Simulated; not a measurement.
# InHO2: a trial structure relaxed, part 3 of 4

Aim: relax InHO2 from this start, NaLi2N type (P6/mmm, No. 191), and see where it ends.

DFT PBEsol, scalar-relativistic, plane waves, PAW.

## (4) Relaxing cell and atoms (candidate A)


input.yaml reads:

```yaml
crystal:
  lattice:
    - [3.3684901141, 0.0, 0.0]
    - [-1.6842450571, 2.9171980112, 0.0]
    - [0.0, 0.0, 4.544967265]
  atoms:
    - { symbol: In, position: [0.0, 0.0, 0.5] }
    - { symbol: H, position: [0.0, 0.0, 0.0] }
    - { symbol: O, position: [0.3333333333, 0.6666666667, 0.0] }
    - { symbol: O, position: [0.6666666667, 0.3333333333, 0.0] }
basis:
  ecutwfc: 420
kpoints:
  mp_grid: { grid: [18, 18, 10] }
hamiltonian:
  xc: pbesol
scf:
  occupations: { method: gaussian, width: 0.1 }
output:
  forces: true
  stress: true
  eigenvalues: true
relax:
  adjacent_minimum: "off"
  f_tol: 0.01
  max_steps: 80
  cell: { stress_tol: 0.05 }
```

The run is started by

```
$ dft run input.yaml --threads 1 --pin off --max-ram 2560MiB --backend cpu --events-out ev --progress --plain --runs-dir out
```

Log:

```text
Warning: RAYON_NUM_THREADS=1 ignored (pool sized by the plan → 1); use --threads N
Engine: dft, aarch64-unknown-linux-gnu
Pseudopotentials: kind: paw
Pseudopotential: In, paw, valence charge 13, recommended cutoff 420 eV (normal), In.paw
Pseudopotential: H, paw, valence charge 1, recommended cutoff 420 eV (normal), H.paw
Pseudopotential: O, paw, valence charge 6, recommended cutoff 420 eV (normal), O.paw
Functional definition: PBEsol
  exchange = pbesol_x
  correlation = pbesol_c
Crystal: 4 atoms, lattice volume = 44.661 Å³
Basis set: ecut = 420 eV, 891 PW (Γ), exchange–correlation on 48×48×64 points (8 copies of the dense FFT grid, shifted against one another)
Bands: 17, of which v1, the nominal top of the filled ones, is band 13 counted from 1 (12 counted from 0)
Symmetry: 24 space group operations
Space group: P6/mmm (ITA 191), of the structure as read, at distance tolerance 3.5e-5 Å
k-points: 222 of 3240
Non-local potential: In, projectors of the file, l = 0: 2, l = 1: 2, l = 2: 2, l = 3: 2
Non-local potential: H, projectors of the file, l = 0: 2, l = 1: 1
Non-local potential: O, projectors of the file, l = 0: 2, l = 1: 2, l = 2: 1
PAW form: soft (Blöchl's): semilocal exchange-correlation on the pseudo side does not see the compensation charge
PAW frozen core: In, regenerated for the run's functional, and the local potential with it (the file was generated under x = pbe(κ = 0.804, μ = 0.2195149727645171), c = pbe(β = 0.06672455060314922))
PAW frozen core: O, regenerated for the run's functional, and the local potential with it (the file was generated under x = pbe(κ = 0.804, μ = 0.2195149727645171), c = pbe(β = 0.06672455060314922))
PAW one-centre angular grid: In, 590 points (default); XC on 64 Gauss nodes
PAW one-centre angular grid: H, 110 points (default); XC on 64 Gauss nodes
PAW one-centre angular grid: O, 110 points (default); XC on 64 Gauss nodes
Initial density: superposition of atomic densities (neutral atoms: chi_scale 0, normalization atom), corrected by the library's trained network
Initial wavefunctions: pseudopotential atomic-orbital guess
Functional: x = pbesol(κ = 0.804, μ = 0.12345679012345678), c = pbesol(β = 0.046)
SCF iter   1: F=—  HF=-6654.537046 eV  |F-HF|=—  |Δ(HF+E_count)|=         —  Δρ=1.81e-2  dr2=1.55e-1  ethr=1.77e-3  ⟨swp⟩=5.4  Hψ=17299  notcnv=0
preconditioner: auto → none  [metal: Δε(μ)=0.009 eV  Ē_g=12.735 eV  σ=0.100 eV  W_gap=0.05  n_scr=8 (ndim 8)  ℏωp=28.3 eV  f_vac=0.000  D(μ)=0.87/eV (n_scr^D=2)  sad-step TF]
SCF iter   2: F=—  HF=-6654.515675 eV  |F-HF|=—  |Δ(HF+E_count)|=   2.14e-2  Δρ=1.02e-2  dr2=6.26e-2  ethr=5.98e-4  ⟨swp⟩=1.9  Hψ=5889  notcnv=0
SCF iter   3: F=—  HF=-6654.501695 eV  |F-HF|=—  |Δ(HF+E_count)|=   1.40e-2  Δρ=8.23e-4  dr2=2.57e-4  ethr=2.41e-4  ⟨swp⟩=2.2  Hψ=5585  notcnv=0
SCF iter   4: F=—  HF=-6654.501655 eV  |F-HF|=—  |Δ(HF+E_count)|=   3.96e-5  Δρ=2.62e-4  dr2=2.72e-5  ethr=9.90e-7  ⟨swp⟩=2.0  Hψ=6697  notcnv=0
SCF iter   5: F=—  HF=-6654.501588 eV  |F-HF|=—  |Δ(HF+E_count)|=   6.67e-5  Δρ=7.18e-5  dr2=1.67e-6  ethr=1.05e-7  ⟨swp⟩=2.0  Hψ=5794  notcnv=0
SCF iter   6: F=-6654.501589 eV  HF=-6654.501589 eV  |F-HF|=7.47e-9  |Δ(HF+E_count)|=   1.70e-7  Δρ=1.92e-5  dr2=8.25e-8  ethr=3.85e-10  ⟨swp⟩=3.3  Hψ=16939  notcnv=0
SCF 1 converged in 6 iterations: F = -6654.501589 eV  dr2 = 8.25e-8
relax step   1: F+E_penalty+E_count = -6654.50158853 eV  Δ(F+E_penalty+E_count) = +0.000e0 eV  max|allowed force component| = 7.864e-17 eV/Å  Δτ_max = 0.0000 Å  P = +0.203 GPa  Ω = 44.661 Å³  (6 SCF iters, dr2 threshold 1.00e-7 eV, accepted)
Crystal: 4 atoms, lattice volume = 44.532 Å³
Initial density: handed on by an earlier stage of this run
Initial wavefunctions: those handed on with the density
iter 1 solved again at ethr=1.94e-6 eV; its pass at ethr=3.10e-3 eV (dr2=5.03e-4 eV) is discarded
SCF iter   1: F=—  HF=-6654.503620 eV  |F-HF|=—  |Δ(HF+E_count)|=         —  Δρ=1.14e-3  dr2=4.66e-4  ethr=1.94e-6  ⟨swp⟩=1.4  Hψ=21888  notcnv=0
preconditioner: auto → none  [metal: Δε(μ)=0.028 eV  Ē_g=12.721 eV  σ=0.100 eV  W_gap=0.16  n_scr=8 (ndim 8)  ℏωp=28.4 eV  f_vac=0.000  D(μ)=1.02/eV (n_scr^D=2)]
SCF iter   2: F=—  HF=-6654.503516 eV  |F-HF|=—  |Δ(HF+E_count)|=   1.05e-4  Δρ=4.17e-4  dr2=4.92e-5  ethr=1.79e-6  ⟨swp⟩=1.6  Hψ=4579  notcnv=0
SCF iter   3: F=—  HF=-6654.503453 eV  |F-HF|=—  |Δ(HF+E_count)|=   6.24e-5  Δρ=7.61e-5  dr2=7.55e-7  ethr=1.89e-7  ⟨swp⟩=1.8  Hψ=4653  notcnv=0
iter 4 did not close the SCF: its close was put off for the readings that it lacked (scf_convergence_deferred on its scf_iter line)
SCF iter   4: F=-6654.503453 eV  HF=-6654.503453 eV  |F-HF|=2.43e-8  |Δ(HF+E_count)|=   2.48e-7  Δρ=1.11e-5  dr2=3.56e-8  ethr=2.91e-9  ⟨swp⟩=2.7  Hψ=6295  notcnv=0
iter 5 did not close the SCF: its close was put off for the readings that it lacked (scf_convergence_deferred on its scf_iter line)
SCF iter   5: F=-6654.503453 eV  HF=-6654.503453 eV  |F-HF|=4.55e-12  |Δ(HF+E_count)|=   8.94e-9  Δρ=2.85e-6  dr2=1.76e-9  ethr=1.37e-10  ⟨swp⟩=2.0  Hψ=5878  notcnv=0
SCF iter   6: F=-6654.503453 eV  HF=-6654.503453 eV  |F-HF|=5.64e-11  |Δ(HF+E_count)|=  2.90e-10  Δρ=6.07e-7  dr2=1.13e-10  ethr=6.76e-12  ⟨swp⟩=1.1  Hψ=10817  notcnv=0
SCF 2 converged in 6 iterations: F = -6654.503453 eV  dr2 = 1.13e-10
relax step   2: F+E_penalty+E_count = -6654.50345345 eV  Δ(F+E_penalty+E_count) = -1.865e-3 eV  max|allowed force component| = 5.089e-16 eV/Å  Δτ_max = 0.0000 Å  P = +0.358 GPa  Ω = 44.532 Å³  energy of the carried Pulay correction = +9.529e-4 eV  (6 SCF iters, dr2 threshold 4.00e-7 eV, accepted)
Crystal: 4 atoms, lattice volume = 44.873 Å³
iter 1 solved again at ethr=2.91e-6 eV; its pass at ethr=3.10e-3 eV (dr2=7.57e-4 eV) is discarded
SCF iter   1: F=—  HF=-6654.502647 eV  |F-HF|=—  |Δ(HF+E_count)|=         —  Δρ=8.02e-4  dr2=7.85e-4  ethr=2.91e-6  ⟨swp⟩=2.0  Hψ=21444  notcnv=0
preconditioner: auto → none  [metal: Δε(μ)=0.036 eV  Ē_g=12.673 eV  σ=0.100 eV  W_gap=0.20  n_scr=8 (ndim 8)  ℏωp=28.3 eV  f_vac=0.000  D(μ)=1.08/eV (n_scr^D=2)]
SCF iter   2: F=—  HF=-6654.502414 eV  |F-HF|=—  |Δ(HF+E_count)|=   2.33e-4  Δρ=3.12e-4  dr2=4.42e-5  ethr=2.91e-6  ⟨swp⟩=2.1  Hψ=4639  notcnv=0
SCF iter   3: F=—  HF=-6654.502349 eV  |F-HF|=—  |Δ(HF+E_count)|=   6.53e-5  Δρ=8.20e-5  dr2=2.39e-6  ethr=1.70e-7  ⟨swp⟩=2.1  Hψ=6006  notcnv=0
iter 4 did not close the SCF: its close was put off for the readings that it lacked (scf_convergence_deferred on its scf_iter line)
SCF iter   4: F=-6654.502348 eV  HF=-6654.502348 eV  |F-HF|=4.28e-8  |Δ(HF+E_count)|=   4.24e-7  Δρ=2.13e-5  dr2=1.08e-7  ethr=9.20e-9  ⟨swp⟩=2.0  Hψ=6274  notcnv=0
iter 5 did not close the SCF: its close was put off for the readings that it lacked (scf_convergence_deferred on its scf_iter line)
SCF iter   5: F=-6654.502348 eV  HF=-6654.502348 eV  |F-HF|=7.66e-10  |Δ(HF+E_count)|=   6.99e-9  Δρ=5.38e-6  dr2=4.82e-9  ethr=4.17e-10  ⟨swp⟩=2.0  Hψ=5122  notcnv=0
SCF iter   6: F=-6654.502348 eV  HF=-6654.502348 eV  |F-HF|=5.46e-11  |Δ(HF+E_count)|=   2.10e-9  Δρ=9.84e-7  dr2=1.81e-10  ethr=1.86e-11  ⟨swp⟩=1.1  Hψ=11372  notcnv=0
SCF 3 converged in 6 iterations: F = -6654.502348 eV  dr2 = 1.81e-10
relax step   3: F+E_penalty+E_count = -6654.50234833 eV  Δ(F+E_penalty+E_count) = +1.105e-3 eV  max|allowed force component| = 2.220e-16 eV/Å  Δτ_max = 0.0000 Å  P = -0.392 GPa  Ω = 44.873 Å³  energy of the carried Pulay correction = -1.505e-4 eV  (6 SCF iters, dr2 threshold 4.00e-7 eV, rejected (line search))
Crystal: 4 atoms, lattice volume = 44.680 Å³
iter 1 solved again at ethr=9.49e-7 eV; its pass at ethr=3.10e-3 eV (dr2=2.47e-4 eV) is discarded
SCF iter   1: F=—  HF=-6654.503363 eV  |F-HF|=—  |Δ(HF+E_count)|=         —  Δρ=4.41e-4  dr2=2.38e-4  ethr=9.49e-7  ⟨swp⟩=2.4  Hψ=20975  notcnv=0
preconditioner: auto → none  [metal: Δε(μ)=0.033 eV  Ē_g=12.703 eV  σ=0.100 eV  W_gap=0.18  n_scr=8 (ndim 8)  ℏωp=28.3 eV  f_vac=0.000  D(μ)=1.03/eV (n_scr^D=2)]
SCF iter   2: F=—  HF=-6654.503296 eV  |F-HF|=—  |Δ(HF+E_count)|=   6.71e-5  Δρ=1.67e-4  dr2=1.31e-5  ethr=9.16e-7  ⟨swp⟩=1.9  Hψ=4354  notcnv=0
SCF iter   3: F=—  HF=-6654.503240 eV  |F-HF|=—  |Δ(HF+E_count)|=   5.62e-5  Δρ=4.60e-5  dr2=8.26e-7  ethr=5.06e-8  ⟨swp⟩=2.1  Hψ=5541  notcnv=0
SCF iter   4: F=—  HF=-6654.503239 eV  |F-HF|=—  |Δ(HF+E_count)|=   1.01e-6  Δρ=1.16e-5  dr2=3.10e-8  ethr=3.18e-9  ⟨swp⟩=2.0  Hψ=6110  notcnv=0
SCF iter   5: F=—  HF=-6654.503239 eV  |F-HF|=—  |Δ(HF+E_count)|=  8.17e-10  Δρ=2.90e-6  dr2=1.37e-9  ethr=1.19e-10  ⟨swp⟩=2.1  Hψ=5273  notcnv=0
SCF iter   6: F=—  HF=-6654.503239 eV  |F-HF|=—  |Δ(HF+E_count)|=  5.20e-10  Δρ=5.55e-7  dr2=6.38e-11  ethr=5.29e-12  ⟨swp⟩=2.7  Hψ=6535  notcnv=0
SCF iter   7: F=-6654.503239 eV  HF=-6654.503239 eV  |F-HF|=2.73e-12  |Δ(HF+E_count)|=  2.73e-11  Δρ=7.14e-8  dr2=9.41e-13  ethr=1.00e-12  ⟨swp⟩=4.0  Hψ=11701  notcnv=0
SCF 4 converged in 7 iterations: F = -6654.503239 eV  dr2 = 9.41e-13
relax step   4: F+E_penalty+E_count = -6654.50323896 eV  Δ(F+E_penalty+E_count) = +2.145e-4 eV  max|allowed force component| = 2.776e-16 eV/Å  Δτ_max = 0.0000 Å  P = +0.023 GPa  Ω = 44.680 Å³  energy of the carried Pulay correction = +4.984e-4 eV  (7 SCF iters, accepted)
Initial wavefunctions: pseudopotential atomic-orbital guess (no wavefunctions were taken with the density)
iter 1 solved again at ethr=6.57e-8 eV; its pass at ethr=3.10e-3 eV (dr2=1.71e-5 eV) is discarded
SCF iter   1: F=—  HF=-6654.502906 eV  |F-HF|=—  |Δ(HF+E_count)|=         —  Δρ=6.29e-5  dr2=1.79e-7  ethr=6.57e-8  ⟨swp⟩=3.1  Hψ=27272  notcnv=0
preconditioner: auto → none  [metal: Δε(μ)=0.035 eV  Ē_g=12.701 eV  σ=0.100 eV  W_gap=0.19  n_scr=8 (ndim 8)  ℏωp=28.3 eV  f_vac=0.000  D(μ)=1.05/eV (n_scr^D=2)]
SCF iter   2: F=—  HF=-6654.502855 eV  |F-HF|=—  |Δ(HF+E_count)|=   5.18e-5  Δρ=3.08e-5  dr2=4.02e-8  ethr=6.87e-10  ⟨swp⟩=2.0  Hψ=6589  notcnv=0
SCF iter   3: F=—  HF=-6654.502855 eV  |F-HF|=—  |Δ(HF+E_count)|=   2.76e-7  Δρ=2.46e-6  dr2=1.46e-9  ethr=1.55e-10  ⟨swp⟩=2.0  Hψ=6658  notcnv=0
SCF iter   4: F=—  HF=-6654.502855 eV  |F-HF|=—  |Δ(HF+E_count)|=  4.91e-11  Δρ=7.08e-7  dr2=6.72e-11  ethr=5.63e-12  ⟨swp⟩=2.0  Hψ=5748  notcnv=0
iter 5 did not close the SCF: its close was put off for the readings that it lacked (scf_convergence_deferred on its scf_iter line)
SCF iter   5: F=-6654.502855 eV  HF=-6654.502855 eV  |F-HF|=2.73e-12  |Δ(HF+E_count)|=  1.08e-10  Δρ=1.09e-7  dr2=1.89e-12  ethr=1.00e-12  ⟨swp⟩=1.0  Hψ=3774  notcnv=0
SCF iter   6: F=-6654.502855 eV  HF=-6654.502855 eV  |F-HF|=2.73e-12  |Δ(HF+E_count)|=  5.46e-12  Δρ=2.03e-8  dr2=1.04e-13  ethr=1.00e-12  ⟨swp⟩=2.3  Hψ=11289  notcnv=0
SCF 5 converged in 6 iterations: F = -6654.502855 eV  dr2 = 1.04e-13
relax step   5: F+E_penalty+E_count = -6654.50285490 eV  Δ(F+E_penalty+E_count) = +3.841e-4 eV  max|allowed force component| = 2.220e-16 eV/Å  Δτ_max = 0.0000 Å  P = +0.015 GPa  Ω = 44.680 Å³  stress off target by 7.53e-2 GPa  SCF on the basis re-selected at this cell (its energy is not comparable with the rows above)  (6 SCF iters)
basis re-selected at this cell: Δ(F+E_penalty+E_count) = +3.841e-4 eV, ΔP = -0.008 GPa vs the last step (what re-selecting the basis moved, of the pressure what is left beyond the Pulay correction that the steps carried, after the strain that the cell walked since its last selection, with what the two solves' SCF thresholds leave and, on support functions, any second-order correction that the steps lacked; it is no measure of the basis error at this ecutwfc). This SCF's stress stands 7.53e-2 GPa from its target on what of the cell is left free (relax.cell.stress_tol is 5.00e-2 GPa) and its largest allowed force component is 2.22e-16 eV/Å (relax.f_tol is 1.00e-2 eV/Å): not within both, so this SCF does not close the relaxation
Crystal: 4 atoms, lattice volume = 44.678 Å³
iter 1 solved again at ethr=3.85e-8 eV; its pass at ethr=3.10e-3 eV (dr2=1.00e-5 eV) is discarded
SCF iter   1: F=—  HF=-6654.503008 eV  |F-HF|=—  |Δ(HF+E_count)|=         —  Δρ=1.67e-4  dr2=1.05e-5  ethr=3.85e-8  ⟨swp⟩=2.1  Hψ=21442  notcnv=0
preconditioner: auto → none  [metal: Δε(μ)=0.037 eV  Ē_g=12.698 eV  σ=0.100 eV  W_gap=0.20  n_scr=8 (ndim 8)  ℏωp=28.3 eV  f_vac=0.000  D(μ)=1.06/eV (n_scr^D=2)]
SCF iter   2: F=—  HF=-6654.502955 eV  |F-HF|=—  |Δ(HF+E_count)|=   5.34e-5  Δρ=6.56e-5  dr2=1.01e-6  ethr=3.85e-8  ⟨swp⟩=2.4  Hψ=6083  notcnv=0
SCF iter   3: F=—  HF=-6654.502954 eV  |F-HF|=—  |Δ(HF+E_count)|=   1.97e-7  Δρ=1.26e-5  dr2=1.50e-8  ethr=3.87e-9  ⟨swp⟩=2.3  Hψ=5433  notcnv=0
iter 4 did not close the SCF: its close was put off for the readings that it lacked (scf_convergence_deferred on its scf_iter line)
SCF iter   4: F=-6654.502954 eV  HF=-6654.502954 eV  |F-HF|=2.16e-10  |Δ(HF+E_count)|=   6.77e-9  Δρ=2.13e-6  dr2=8.17e-10  ethr=5.76e-11  ⟨swp⟩=2.1  Hψ=5537  notcnv=0
iter 5 did not close the SCF: its close was put off for the readings that it lacked (scf_convergence_deferred on its scf_iter line)
SCF iter   5: F=-6654.502954 eV  HF=-6654.502954 eV  |F-HF|=6.37e-12  |Δ(HF+E_count)|=  1.02e-10  Δρ=2.87e-7  dr2=2.05e-11  ethr=3.14e-12  ⟨swp⟩=2.7  Hψ=6307  notcnv=0
SCF iter   6: F=-6654.502954 eV  HF=-6654.502954 eV  |F-HF|=0.00e0  |Δ(HF+E_count)|=  1.09e-11  Δρ=1.00e-7  dr2=3.45e-12  ethr=1.00e-12  ⟨swp⟩=1.9  Hψ=8856  notcnv=0
SCF 6 converged in 6 iterations: F = -6654.502954 eV  dr2 = 3.45e-12
relax step   6: F+E_penalty+E_count = -6654.50295448 eV  Δ(F+E_penalty+E_count) = -9.958e-5 eV  max|allowed force component| = 5.181e-16 eV/Å  Δτ_max = 0.0000 Å  P = +0.000 GPa  Ω = 44.678 Å³  energy of the carried Pulay correction = +8.099e-5 eV  (6 SCF iters, dr2 threshold 1.42e-8 eV, accepted)
iter 1 solved again at ethr=6.59e-8 eV; its pass at ethr=3.10e-3 eV (dr2=1.71e-5 eV) is discarded
SCF iter   1: F=—  HF=-6654.502899 eV  |F-HF|=—  |Δ(HF+E_count)|=         —  Δρ=1.00e-5  dr2=5.27e-9  ethr=6.59e-8  ⟨swp⟩=3.1  Hψ=27308  notcnv=0
SCF iter   2: F=—  HF=-6654.502851 eV  |F-HF|=—  |Δ(HF+E_count)|=   4.83e-5  Δρ=5.12e-6  dr2=1.60e-9  ethr=2.03e-11  ⟨swp⟩=3.1  Hψ=8426  notcnv=0
SCF iter   3: F=—  HF=-6654.502851 eV  |F-HF|=—  |Δ(HF+E_count)|=   4.11e-9  Δρ=1.33e-6  dr2=4.76e-10  ethr=6.15e-12  ⟨swp⟩=2.0  Hψ=6677  notcnv=0
SCF iter   4: F=—  HF=-6654.502851 eV  |F-HF|=—  |Δ(HF+E_count)|=  1.55e-11  Δρ=4.30e-7  dr2=4.12e-11  ethr=1.83e-12  ⟨swp⟩=2.0  Hψ=5324  notcnv=0
iter 5 did not close the SCF: its close was put off for the readings that it lacked (scf_convergence_deferred on its scf_iter line)
SCF iter   5: F=-6654.502851 eV  HF=-6654.502851 eV  |F-HF|=1.82e-12  |Δ(HF+E_count)|=  2.73e-12  Δρ=1.16e-7  dr2=2.30e-12  ethr=1.00e-12  ⟨swp⟩=1.0  Hψ=3774  notcnv=0
iter 6 did not close the SCF: its close was put off for the readings that it lacked (scf_convergence_deferred on its scf_iter line)
SCF iter   6: F=-6654.502851 eV  HF=-6654.502851 eV  |F-HF|=9.09e-13  |Δ(HF+E_count)|=  2.73e-12  Δρ=2.50e-8  dr2=8.90e-14  ethr=1.00e-12  ⟨swp⟩=1.0  Hψ=3774  notcnv=0
iter 7 did not close the SCF: its close was put off for the readings that it lacked (scf_convergence_deferred on its scf_iter line)
SCF iter   7: F=-6654.502851 eV  HF=-6654.502851 eV  |F-HF|=9.09e-13  |Δ(HF+E_count)|=    0.00e0  Δρ=3.82e-9  dr2=1.97e-15  ethr=1.00e-12  ⟨swp⟩=1.0  Hψ=3774  notcnv=0
iter 8 did not close the SCF: its close was put off for the readings that it lacked (scf_convergence_deferred on its scf_iter line)
SCF iter   8: F=-6654.502851 eV  HF=-6654.502851 eV  |F-HF|=0.00e0  |Δ(HF+E_count)|=  9.09e-13  Δρ=1.08e-9  dr2=2.26e-16  ethr=1.00e-12  ⟨swp⟩=1.0  Hψ=3774  notcnv=0
SCF iter   9: F=-6654.502851 eV  HF=-6654.502851 eV  |F-HF|=9.09e-13  |Δ(HF+E_count)|=    0.00e0  Δρ=2.95e-10  dr2=1.33e-17  ethr=1.00e-12  ⟨swp⟩=1.0  Hψ=8436  notcnv=0
SCF 7 converged in 9 iterations: F = -6654.502851 eV  dr2 = 1.33e-17
relax step   7: F+E_penalty+E_count = -6654.50285118 eV  Δ(F+E_penalty+E_count) = +1.033e-4 eV  max|allowed force component| = 4.256e-16 eV/Å  Δτ_max = 0.0000 Å  P = -0.002 GPa  Ω = 44.678 Å³  stress off target by 1.27e-2 GPa  SCF on the basis re-selected at this cell (its energy is not comparable with the rows above)  (9 SCF iters)
basis re-selected at this cell: Δ(F+E_penalty+E_count) = +1.033e-4 eV, ΔP = -0.002 GPa vs the last step (what re-selecting the basis moved, of the pressure what is left beyond the Pulay correction that the steps carried, after the strain that the cell walked since its last selection, with what the two solves' SCF thresholds leave and, on support functions, any second-order correction that the steps lacked; it is no measure of the basis error at this ecutwfc). This SCF's stress stands 1.27e-2 GPa from its target on what of the cell is left free (relax.cell.stress_tol is 5.00e-2 GPa) and its largest allowed force component is 4.26e-16 eV/Å (relax.f_tol is 1.00e-2 eV/Å): within both
SCF converged after 9 iterations
Free energy (F): -6654.502851 eV
Harris-Foulkes:  -6654.502851 eV  (|F-HF|=9.09e-13)
Internal energy: -6654.497562 eV  (E = F + TS)
E sigma→0 (E₀):  -6654.500206 eV
Entropy (-TS):   -0.005289 eV (-1.322 meV/atom)
Fermi energy:    7.672279 eV
--- Per-component energies (eV) ---
  E_band       = -47.679363
  E_kinetic    = 589.671298
  E_local      = -1620.914229  (includes V_loc(G=0)·N_el)
  E_nonlocal   = 465.634763
  E_hartree    = 587.552772
  E_xc         = -365.723996
  E_vxc        = -294.880094  (∫ρ·V_xc dr)
  E_paw        = -4380.343526  (= ΣΔE_a)
  E_vpaw       = -362.300219  (= ΣTr[D̂ρ^β])
  E_aug_tail   = 0.003573  (compensation charges beyond the density's cutoff)
  E_ewald      = -1930.684697
  E_core_change = 0.306478  (= ΣΔE_core)
  E_smearing   = -0.005289  (= −TS)
  E_closure    = -0.000000  (closes the sum)
  Σ components = -6654.502851   (vs F -6654.502851, Δ=0.00e0)
--- Forces (eV/Å), atoms counted from 1 ---
  atom   1  In    -0.00000000     0.00000000     0.00000000
  atom   2  H      0.00000000     0.00000000     0.00000000
  atom   3  O     -0.00000000     0.00000000     0.00000000
  atom   4  O      0.00000000    -0.00000000    -0.00000000
  max |Σ_I F_I| component: 7.40e-17 eV/Å
--- Stress (GPa, compression-positive) ---
        0.003528      -0.000000      -0.000000
       -0.000000       0.003528       0.000000
       -0.000000       0.000000      -0.012699
  P = ⅓ Tr σ = -0.0019 GPa (-0.019 kbar)
--- Band table (eV; the first three rows and the last of 222) ---
  k-point 0: bands = ["-12.4870", "-6.5764", "-6.1839", "-6.1199", "-6.1199", "-5.9107", "-5.9107", "1.7945", "2.4931", "3.0448", "3.0448", "7.2911", "7.2911", "7.4664", "8.4536", "13.4507", "18.1646"]
  k-point 1: bands = ["-12.4821", "-6.5760", "-6.1814", "-6.1196", "-6.1196", "-5.9115", "-5.9115", "1.3181", "3.0441", "3.0441", "3.0619", "7.3013", "7.3013", "7.4600", "8.3484", "13.4992", "18.1379"]
  k-point 2: bands = ["-12.4694", "-6.5750", "-6.1749", "-6.1188", "-6.1188", "-5.9137", "-5.9137", "0.7272", "3.0414", "3.0414", "3.9219", "7.3280", "7.3280", "7.4406", "8.0563", "13.6121", "18.0674"]
  k-point 221: bands = ["-9.9520", "-9.9520", "-6.0167", "-6.0167", "-5.9704", "-5.9538", "-5.9538", "-0.5089", "4.4931", "4.4931", "5.9830", "5.9830", "6.1022", "8.6745", "9.8913", "10.7534", "10.7534"]
--- Relaxed structure (5 steps of the walk, 4 accepted, 2 SCFs on fresh bases) ---
  F+E_penalty+E_count = -6654.50285118 eV   max|allowed force component| = 4.256e-16 eV/Å   (the final SCF, on the basis selected at the relaxed cell)
  cell:  # Å, volume = 44.6784 Å³
    - [3.3828565126079466, 2.899061114706392e-11, -2.048008163202913e-30]
    - [-1.6914282563290803, 2.92963967726162, -2.0683781842779795e-19]
    - [-1.644760512922842e-33, -3.2225138996825426e-19, 4.508167770543533]
  atoms:
    - { symbol: In, position: [-2.587968362770348e-34, -2.1666711874356403e-34, 0.5000000000000001] }
    - { symbol: H, position: [3.31276814046777e-36, 8.293314671447855e-35, -5.795634610449096e-70] }
    - { symbol: O, position: [0.3333333333333333, 0.6666666666666666, 1.0833355937178202e-34] }
    - { symbol: O, position: [0.666666666666667, 0.3333333333333333, -1.0833355937178202e-34] }
```

It took 55 s on 1 thread of Arm Neoverse V2, shared host; peak memory 0.44 GiB.

Relaxation path:

| step | energy from step 1 (eV/cell) | largest force component (eV/Å) | pressure (GPa) | volume (Å³) |
| --- | --- | --- | --- | --- |
| 1 | 0.0000 | 0.0000 | 0.20 | 44.66 |
| 2 | -0.0019 | 0.0000 | 0.36 | 44.53 |
| 3 | -0.0008 | 0.0000 | -0.39 | 44.87 |
| 4 | -0.0016 | 0.0000 | 0.02 | 44.68 |
| 5 | -0.0013 | 0.0000 | 0.01 | 44.68 |
| 6 | -0.0014 | 0.0000 | 0.00 | 44.68 |
| 7 | -0.0013 | 0.0000 | 0.00 | 44.68 |

Step 1 is the start. Steps 5, 7 each repeat the geometry before them on a plane-wave basis chosen anew, so the energy can jump there without any move. Step 3 was tried and not accepted.

|  | before | after | change |
| --- | --- | --- | --- |
| a (Å) | 3.368 | 3.383 | +0.4 % |
| b (Å) | 3.368 | 3.383 | +0.4 % |
| c (Å) | 4.545 | 4.508 | -0.8 % |
| volume (Å³/atom) | 11.17 | 11.17 | 0.0 % |
| shortest distance (Å) | 1.945 | 1.953 | +0.4 % |
| space group (0.01 Å) | P6/mmm | P6/mmm | same |

The run keeps the 24 symmetry operations of the start, so it could not have lowered the symmetry.

[end of part 3 of 4]
